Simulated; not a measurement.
# NaScSe2 (I-III-VI2 or I-V-VI2 ordering on rocksalt lattice): independent-particle optics, part 3 of 3

Aim: the dielectric function of NaScSe2 (I-III-VI2 or I-V-VI2 ordering on rocksalt lattice) in the independent-particle picture, and how it depends on the functional and on the gap. Plan: HSE06 for the gap; optics with PBE on 6×6×6; optics with r2SCAN on 6×6×6; optics with PBE and scissors to the HSE06 gap on 6×6×6; optics with PBE with spin-orbit coupling on 6×6×6.

Plane waves, PAW; no local fields, no excitons. Earlier steps stand in the parts before.

### Step 6. Optics, PBE with spin-orbit coupling

The input, input.yaml:

```yaml
crystal:
  lattice:
    - [1.9633333142, 1.1335310174, 6.8793179346]
    - [-1.9633333142, 1.1335310174, 6.8793179346]
    - [0.0, -2.2670620349, 6.8793179346]
  atoms:
    - { symbol: Na, position: [1.0, 0.0, 0.0] }
    - { symbol: Sc, position: [0.5, 0.5, 0.5] }
    - { symbol: Se, position: [0.2398782091, 0.2398782091, 0.2398782091] }
    - { symbol: Se, position: [0.7601217909, 0.7601217909, 0.7601217909] }
kpoints:
  mp_grid: { grid: [6, 6, 6] }
hamiltonian:
  xc: pbe
scf:
  occupations: { method: fermi_dirac, width: 0.02 }
  n_extra_bands: 32
magnetization:
  noncollinear: true
  spin_orbit: true
output:
  optics: { e_range: [0, 13], de: 0.05, sigma: 0.1, bands: scf }
```

Started as:

```
dft run input.yaml --threads 4 --pin off --max-ram 3686MiB --backend cpu --events-out ev --progress --plain --runs-dir out
```

Standard output:

```text
Warning: RAYON_NUM_THREADS=4 ignored (pool sized by the plan → 4); use --threads N
basis.fft_grid_basis auto: the FFT boxes are laid along the combinations [[1, 0, -1], [0, 1, -1], [0, 0, 1]] of the cell's own vectors, 3.927, 3.927 and 7.243 Å long. The dense box has 27×27×50 points. Along the cell's own vectors, as sized, it would have 50×50×50, 3.43 times as many. Of the 12 symmetry operations that the crystal satisfies within crystal.symmetry.tolerance (time reversal apart; of a slab, those that keep its plane) the dense box along the cell's own vectors carries 12, and the one as laid loses 8 of those. basis.fft_grid_basis: typed keeps the cell's own vectors: state it where this run's energies or levels are differenced outside the engine with another run's, or held beside a run that keeps those vectors.
scf.n_extra_bands = 32 over 52 filled bands (N_el = 52.0): the run solves 84 bands
Engine: dft, aarch64-unknown-linux-gnu
Pseudopotentials: kind: paw_fr
Pseudopotential: Na, paw_fr, valence charge 9, recommended cutoff 420 eV (normal), Na.paw#standard-fr
Pseudopotential: Sc, paw_fr, valence charge 11, recommended cutoff 420 eV (normal), Sc.paw#standard-fr
Pseudopotential: Se, paw_fr, valence charge 16, recommended cutoff 420 eV (normal), Se.paw#standard-fr
Functional definition: PBE
  parameter kappa = 0.804
  parameter beta = 0.06672455060314922
  exchange = pbe_x(kappa = kappa, mu = beta*pi^2/3)
  correlation = pbe_c(beta = beta)
non-collinear run that drives no moment, with spin-orbit: no starting moment large enough to seed its density (crystal.atoms[].spin), no starting occupations that ask for one, no magnetisation constraint and no magnetic field, so the semilocal B_xc is pinned to zero
Crystal: 4 atoms, lattice volume = 91.859 Å³
Basis set: ecut = 420 eV, 1793 PW (Γ), FFT grids on a1−a3, a2−a3, a3
Bands: 84, of which v1, the nominal top of the filled ones, is band 52 counted from 1 (51 counted from 0)
Symmetry: 12 space group operations + 12 with time reversal
Magnetic group: BNS 166.98 (UNI 1328), of the structure as read, at distance tolerance 4.5e-5 Å
k-points: 32 of 216
Projection manifold: j_resolved (fully-relativistic pseudo-atomic orbitals)
Non-local potential: Na, projectors of the file, l = 0: 3, l = 1: 4, l = 2: 2
Non-local potential: Sc, projectors of the file, l = 0: 3, l = 1: 4, l = 2: 6, l = 3: 2
Non-local potential: Se, projectors of the file, l = 0: 2, l = 1: 4, l = 2: 6, l = 3: 2
PAW form: soft (Blöchl's): semilocal exchange-correlation on the pseudo side does not see the compensation charge
PAW one-centre angular grid: Na, 110 points (default); XC on 185 of its mesh's 2595 points in the sphere
PAW one-centre angular grid: Sc, 590 points (default); XC on 183 of its mesh's 2593 points in the sphere
PAW one-centre angular grid: Se, 590 points (default); XC on 96 Gauss nodes
Initial density: superposition of atomic densities (chi_scale 0.1, normalization cell, long waves kept (reshape's long-wave potential 0.06 eV rms))
Initial wavefunctions: pseudopotential atomic-orbital guess
Functional: x = pbe(κ = 0.804, μ = 0.2195149727645171), c = pbe(β = 0.06672455060314922)
SCF iter   1: F=—  HF=-14568.227084 eV  |F-HF|=—  |Δ(HF+E_count)|=         —  Δρ=6.00e-2  dr2=3.95e0  dr2_m=0.00e0 (ungated)  ethr=3.10e-3  |M|=0.00e0 ∫|m|=0.00e0 μB  |m|>n=0.0e0 m-floor=0.0e0 τ_xc=0.0e0  β_m=0.30  ⟨swp⟩=5.9  Hψ=5860  notcnv=0  defer=518
preconditioner: auto → Resta (q_TF=auto, 2.481 Å⁻¹)  ε∞=2.9  [insulator: Δε(μ)=0.129 eV  Ē_g=11.240 eV  σ=0.020 eV  W_gap=0.92  n_scr=28 (ndim 8)  ℏωp=15.5 eV  f_vac=0.000  D(μ)=0.08/eV (n_scr^D=0)  ε∞_Penn≈2.9]
spin=Noncollinear: Resta preconditioning applied to the charge; magnetization (m_x, m_y, m_z) channels mix plain (no charge-response kernel on spin).
SCF iter   2: F=—  HF=-14567.413023 eV  |F-HF|=—  |Δ(HF+E_count)|=   8.14e-1  Δρ=3.05e-2  dr2=7.28e-1  dr2_m=0.00e0 (ungated)  ethr=3.10e-3  |M|=0.00e0 ∫|m|=0.00e0 μB  |m|>n=0.0e0 m-floor=0.0e0 τ_xc=0.0e0  β_m=0.36  ⟨swp⟩=2.0  Hψ=1692  notcnv=0  defer=770
SCF iter   3: F=—  HF=-14567.213855 eV  |F-HF|=—  |Δ(HF+E_count)|=   1.99e-1  Δρ=1.72e-2  dr2=2.40e-1  dr2_m=0.00e0 (ungated)  ethr=1.40e-3  |M|=0.00e0 ∫|m|=0.00e0 μB  |m|>n=0.0e0 m-floor=0.0e0 τ_xc=0.0e0  β_m=0.57  ⟨swp⟩=2.0  Hψ=1438  notcnv=0  defer=770
SCF iter   4: F=—  HF=-14567.138151 eV  |F-HF|=—  |Δ(HF+E_count)|=   7.57e-2  Δρ=3.91e-3  dr2=1.40e-2  dr2_m=0.00e0 (ungated)  ethr=4.61e-4  |M|=0.00e0 ∫|m|=0.00e0 μB  |m|>n=0.0e0 m-floor=0.0e0 τ_xc=0.0e0  β_m=0.71  ⟨swp⟩=2.0  Hψ=1588  notcnv=0  defer=770
SCF iter   5: F=—  HF=-14567.138655 eV  |F-HF|=—  |Δ(HF+E_count)|=   5.04e-4  Δρ=8.48e-4  dr2=9.05e-4  dr2_m=0.00e0 (ungated)  ethr=2.69e-5  |M|=0.00e0 ∫|m|=0.00e0 μB  |m|>n=0.0e0 m-floor=0.0e0 τ_xc=0.0e0  β_m=0.82  ⟨swp⟩=2.0  Hψ=1493  notcnv=0  defer=774
SCF iter   6: F=—  HF=-14567.139066 eV  |F-HF|=—  |Δ(HF+E_count)|=   4.11e-4  Δρ=2.75e-4  dr2=7.55e-5  dr2_m=0.00e0 (ungated)  ethr=1.74e-6  |M|=0.00e0 ∫|m|=0.00e0 μB  |m|>n=0.0e0 m-floor=0.0e0 τ_xc=0.0e0  β_m=0.76  ⟨swp⟩=2.3  Hψ=1726  notcnv=0  defer=774
SCF iter   7: F=—  HF=-14567.139086 eV  |F-HF|=—  |Δ(HF+E_count)|=   1.95e-5  Δρ=8.93e-5  dr2=1.12e-5  dr2_m=0.00e0 (ungated)  ethr=1.45e-7  |M|=0.00e0 ∫|m|=0.00e0 μB  |m|>n=0.0e0 m-floor=0.0e0 τ_xc=0.0e0  β_m=0.87  ⟨swp⟩=2.0  Hψ=1729  notcnv=0  defer=774
SCF iter   8: F=—  HF=-14567.139096 eV  |F-HF|=—  |Δ(HF+E_count)|=   1.02e-5  Δρ=2.47e-5  dr2=5.79e-7  dr2_m=0.00e0 (ungated)  ethr=2.15e-8  |M|=0.00e0 ∫|m|=0.00e0 μB  |m|>n=0.0e0 m-floor=0.0e0 τ_xc=0.0e0  β_m=0.93  ⟨swp⟩=3.0  Hψ=1635  notcnv=0  defer=774
SCF iter   9: F=—  HF=-14567.139146 eV  |F-HF|=—  |Δ(HF+E_count)|=   4.98e-5  Δρ=5.46e-6  dr2=5.38e-8  dr2_m=0.00e0 (ungated)  ethr=1.11e-9  |M|=0.00e0 ∫|m|=0.00e0 μB  |m|>n=0.0e0 m-floor=0.0e0 τ_xc=0.0e0  β_m=0.89  ⟨swp⟩=2.5  Hψ=1890  notcnv=0  defer=774
SCF iter  10: F=—  HF=-14567.139146 eV  |F-HF|=—  |Δ(HF+E_count)|=   1.64e-8  Δρ=2.85e-6  dr2=1.44e-8  dr2_m=0.00e0 (ungated)  ethr=1.04e-10  |M|=0.00e0 ∫|m|=0.00e0 μB  |m|>n=0.0e0 m-floor=0.0e0 τ_xc=0.0e0  β_m=0.85  ⟨swp⟩=2.0  Hψ=1789  notcnv=0  defer=774
SCF iter  11: F=—  HF=-14567.139146 eV  |F-HF|=—  |Δ(HF+E_count)|=  8.33e-10  Δρ=5.68e-7  dr2=3.86e-10  dr2_m=0.00e0 (ungated)  ethr=2.77e-11  |M|=0.00e0 ∫|m|=0.00e0 μB  |m|>n=0.0e0 m-floor=0.0e0 τ_xc=0.0e0  β_m=0.92  ⟨swp⟩=2.0  Hψ=1149  notcnv=0  defer=774
SCF iter  12: F=—  HF=-14567.139146 eV  |F-HF|=—  |Δ(HF+E_count)|=  2.95e-10  Δρ=1.60e-7  dr2=3.15e-11  dr2_m=0.00e0 (ungated)  ethr=1.00e-12  |M|=0.00e0 ∫|m|=0.00e0 μB  |m|>n=0.0e0 m-floor=0.0e0 τ_xc=0.0e0  β_m=0.96  ⟨swp⟩=2.0  Hψ=1213  notcnv=0  defer=774
SCF iter  13: F=-14567.139146 eV  HF=-14567.139146 eV  |F-HF|=7.28e-12  |Δ(HF+E_count)|=  1.82e-11  Δρ=3.13e-8  dr2=1.06e-12  dr2_m=0.00e0 (ungated)  ethr=1.00e-12  |M|=0.00e0 ∫|m|=0.00e0 μB  |m|>n=0.0e0 m-floor=0.0e0 τ_xc=0.0e0  ⟨swp⟩=9.4  Hψ=6164  notcnv=0
SCF 1 converged in 13 iterations: F = -14567.139146 eV  dr2 = 1.06e-12
Optics k sum: 0 of 32 k-points
[...]
SCF converged after 13 iterations
Magnetization: |M| = 0.0000 μB,  M = (+0.0000, +0.0000, +0.0000) μB
Absolute magnetization: 0.0000 μB (∫|m|)
  site 0: m = (+0.0000, +0.0000, +0.0000) μB, |m| = 0.0000 μB  (R = 1.23 Å)
  site 1: m = (+0.0000, +0.0000, +0.0000) μB, |m| = 0.0000 μB  (R = 1.12 Å)
  site 2: m = (+0.0000, +0.0000, +0.0000) μB, |m| = 0.0000 μB  (R = 1.12 Å)
  site 3: m = (+0.0000, +0.0000, +0.0000) μB, |m| = 0.0000 μB  (R = 1.12 Å)
Free energy (F): -14567.139146 eV
Harris-Foulkes:  -14567.139146 eV  (|F-HF|=7.28e-12)
Internal energy: -14567.139146 eV  (E = F + TS)
E sigma→0 (E₀):  -14567.139146 eV
Fermi energy:    7.924477 eV
--- Per-component energies (eV) ---
  E_band       = -1133.915972
  E_kinetic    = 622.362000
  E_local      = -7058.772174  (includes V_loc(G=0)·N_el)
  E_nonlocal   = -997.218894
  E_hartree    = 3197.177822
  E_xc         = -355.048926
  E_vxc        = -380.001524  (∫ρ·V_xc dr)
  E_paw        = -5040.031697  (= ΣΔE_a)
  E_vpaw       = 285.360219  (= ΣTr[D̂ρ^β])
  E_aug_tail   = -0.001231  (compensation charges beyond the density's cutoff)
  E_ewald      = -4935.606045
  E_smearing   = -0.000000  (= −TS)
  E_closure    = 0.000000  (closes the sum)
  Σ components = -14567.139146   (vs F -14567.139146, Δ=0.00e0)
--- Band table (eV; the first three rows and the last of 32) ---
  k-point 0: bands = ["-44.0474", "-44.0474", "-42.3272", "-42.3272", "-39.6707", "-39.6707", "-39.6707", "-39.6707", "-39.6706", "-39.6706", "-39.6704", "-39.6704", "-38.7787", "-38.7787", "-38.7785", "-38.7785", "-38.7785", "-38.7785", "-38.7783", "-38.7783", "-38.7750", "-38.7750", "-38.7747", "-38.7747", "-21.2578", "-21.2578", "-20.7612", "-20.7612", "-20.7331", "-20.7331", "-16.0844", "-16.0844", "-15.9064", "-15.9064", "-15.9057", "-15.9057", "-5.3628", "-5.3628", "-4.4992", "-4.4992", "3.1878", "3.1878", "5.4035", "5.4035", "5.5778", "5.5778", "6.7074", "6.7074", "7.1799", "7.1799", "7.3660", "7.3660", "9.1530", "9.1530", "9.1537", "9.1537", "9.3878", "9.3878", "10.6877", "10.6877", "11.1177", "11.1177", "11.2113", "11.2113", "12.0112", "12.0112", "15.3497", "15.3497", "15.3648", "15.3648", "15.5580", "15.5580", "17.2113", "17.2113", "17.2209", "17.2209", "17.4274", "17.4274", "18.5960", "18.5960", "19.8516", "19.8516", "19.8636", "19.8636"]
  k-point 1: bands = ["-44.0472", "-44.0472", "-42.3264", "-42.3264", "-39.6707", "-39.6707", "-39.6706", "-39.6706", "-39.6705", "-39.6705", "-39.6703", "-39.6703", "-38.7786", "-38.7786", "-38.7785", "-38.7785", "-38.7785", "-38.7785", "-38.7782", "-38.7782", "-38.7749", "-38.7749", "-38.7747", "-38.7747", "-21.2622", "-21.2622", "-20.7631", "-20.7631", "-20.7420", "-20.7420", "-16.0860", "-16.0860", "-15.9092", "-15.9092", "-15.9061", "-15.9061", "-5.1779", "-5.1779", "-4.4651", "-4.4651", "3.4889", "3.4889", "4.9057", "4.9057", "5.5278", "5.5278", "5.8391", "5.8391", "6.7060", "6.7060", "6.9327", "6.9327", "9.1092", "9.1092", "9.5695", "9.5695", "9.6189", "9.6189", "10.5342", "10.5342", "11.0253", "11.0253", "11.9343", "11.9343", "13.2063", "13.2063", "14.9474", "14.9474", "15.4118", "15.4118", "15.9852", "15.9852", "16.2150", "16.2150", "17.1959", "17.1959", "17.4264", "17.4264", "17.7784", "17.7784", "19.1435", "19.1435", "19.2329", "19.2329"]
  k-point 2: bands = ["-44.0469", "-44.0469", "-42.3249", "-42.3249", "-39.6706", "-39.6706", "-39.6705", "-39.6705", "-39.6705", "-39.6705", "-39.6701", "-39.6701", "-38.7786", "-38.7786", "-38.7784", "-38.7784", "-38.7784", "-38.7784", "-38.7780", "-38.7780", "-38.7748", "-38.7748", "-38.7747", "-38.7747", "-21.2717", "-21.2717", "-20.7737", "-20.7737", "-20.7520", "-20.7520", "-16.0894", "-16.0894", "-15.9159", "-15.9159", "-15.9056", "-15.9056", "-4.7594", "-4.7594", "-4.4002", "-4.4002", "3.8920", "3.8920", "4.3055", "4.3055", "4.4905", "4.4905", "5.5425", "5.5425", "6.0659", "6.0659", "6.2917", "6.2917", "8.8714", "8.8714", "9.9187", "9.9187", "10.0810", "10.0810", "10.6923", "10.6923", "11.0634", "11.0634", "12.8791", "12.8791", "13.5247", "13.5247", "14.2232", "14.2232", "14.5541", "14.5541", "16.3187", "16.3187", "16.4136", "16.4136", "16.8922", "16.8922", "17.5471", "17.5471", "18.4479", "18.4479", "18.9718", "18.9718", "19.4378", "19.4378"]
  k-point 31: bands = ["-44.0474", "-44.0474", "-42.3272", "-42.3272", "-39.6707", "-39.6707", "-39.6707", "-39.6707", "-39.6705", "-39.6705", "-39.6704", "-39.6704", "-38.7787", "-38.7787", "-38.7785", "-38.7785", "-38.7785", "-38.7785", "-38.7783", "-38.7783", "-38.7750", "-38.7750", "-38.7748", "-38.7748", "-21.2578", "-21.2578", "-20.7612", "-20.7612", "-20.7331", "-20.7331", "-16.0845", "-16.0845", "-15.9065", "-15.9065", "-15.9057", "-15.9057", "-5.2415", "-5.2415", "-4.6650", "-4.6650", "4.0368", "4.0368", "5.2029", "5.2029", "5.4499", "5.4499", "5.6191", "5.6191", "6.9846", "6.9846", "7.2609", "7.2609", "9.1621", "9.1621", "9.1631", "9.1631", "9.5309", "9.5309", "11.2148", "11.2148", "11.3166", "11.3166", "12.2128", "12.2128", "12.7892", "12.7892", "13.3911", "13.3911", "15.5923", "15.5923", "15.6060", "15.6060", "17.4655", "17.4655", "17.6304", "17.6304", "17.6304", "17.6304", "18.1299", "18.1299", "18.1562", "18.1562", "19.2963", "19.2963"]
```

Wall time 5.2 min (4 threads of Arm Neoverse V2, shared host); peak memory 2 GiB.

From the head of optics.tsv:

```
# eps_inf(xx yy zz) = 8.512740 8.512740 6.781245
# eps_inf_bands = summed_by_request
# eps_inf_summed_bands(xx yy zz) = 8.512740 8.512740 6.781245
# eps2_relative_error = 0.0016
# eps_inf_relative_error = 0.0037
# f_sum_n_eff(xx yy zz) = 18.851189 18.851189 18.853448 of n_electrons = 52.000000
# n_bands = 84
# valid_up_to_ev = 11.238276
# least_direct_gap_ev = 1.786981e0 at k(fractional) = 0.000000 0.000000 0.000000, k_point = 0, channel = 0, bands = 51 52 (counted from 0)
```

The dielectric function from optics.tsv (yy equals xx), one row in 13 (narrow peaks fall between the rows), cut at 11.2 eV, above which the bands summed leave lines out:

```csv
E (eV),ε₂ xx,ε₂ zz,ε₁ xx,ε₁ zz
1.55,0.00,0.00,11.02,7.76
2.20,6.90,0.50,15.18,10.35
2.85,9.03,5.60,1.61,8.03
3.50,4.67,4.42,8.01,8.27
4.15,10.40,10.44,4.98,8.50
4.80,7.44,7.01,1.19,2.83
5.45,6.64,6.65,-0.97,2.74
6.10,3.75,5.16,-1.01,1.78
6.75,3.76,6.38,1.89,2.05
7.40,5.20,7.89,-0.18,-3.16
8.05,3.93,2.93,-0.08,-1.89
8.70,4.76,2.90,-0.70,-0.54
9.35,3.41,2.71,-1.35,-0.83
10.00,2.98,3.26,-1.26,-0.46
10.65,2.50,2.41,-1.24,-0.85
```

Tallest peaks of ε₂ in the range shown (mean of the periodic axes): 11.8 at 2.65 eV, 11.1 at 4.25 eV, 8.3 at 5.05 eV.

### Step 7. The levels side by side

| level | mesh | least direct gap on the mesh (eV) | ε∞ | tallest peak of ε₂ | time |
| --- | --- | --- | --- | --- | --- |
| PBE | 6×6×6 | 1.93 | 8.60 (xx, yy), 6.90 (zz) | 13.1 at 2.65 eV | 34 s |
| r2SCAN | 6×6×6 | 2.30 | 7.22 (xx, yy), 6.01 (zz) | 10.8 at 3.05 eV | 52 s |
| PBE + 1.11 eV scissors | 6×6×6 | 3.04 | 6.95 (xx, yy), 5.81 (zz) | 13.2 at 3.75 eV | 33 s |
| PBE with spin-orbit coupling | 6×6×6 | 1.79 | 8.51 (xx, yy), 6.78 (zz) | 11.8 at 2.65 eV (complete to 11.2 eV) | 5.2 min |

### Step 8. Outcome

The summary covers parts 1 to 3.

| quantity | value |
| --- | --- |
| ε∞, PBE | 8.60 (xx, yy), 6.90 (zz) |
| ε∞, r2SCAN | 7.22 (xx, yy), 6.01 (zz) |
| ε∞, PBE + 1.11 eV scissors | 6.95 (xx, yy), 5.81 (zz) |
| ε∞, PBE with spin-orbit coupling | 8.51 (xx, yy), 6.78 (zz) |
| tallest peak of ε₂, PBE | 13.1 at 2.65 eV |
| tallest peak of ε₂, r2SCAN | 10.8 at 3.05 eV |
| tallest peak of ε₂, PBE + 1.11 eV scissors | 13.2 at 3.75 eV |
| tallest peak of ε₂, PBE with spin-orbit coupling | 11.8 at 2.65 eV (complete to 11.2 eV) |
| HSE06 direct gap | 3.05 eV |

In words: PBE + 1.11 eV scissors has the widest direct gap (3.04 eV) and PBE with spin-orbit coupling the narrowest (1.79 eV); ε∞ is 6.57 and 7.94 (mean of the axes); the spin-orbit run sums fewer bands, so its ε∞ isn't like for like. Spin-orbit coupling moves the direct gap by -0.14 eV; ε∞ doesn't compare between these two runs, as the bands summed differ. The response is anisotropic: with PBE ε∞ is 8.60 (xx, yy), 6.90 (zz). Local fields and excitons are left out: both change ε∞, and without excitons the onset lacks its lines.
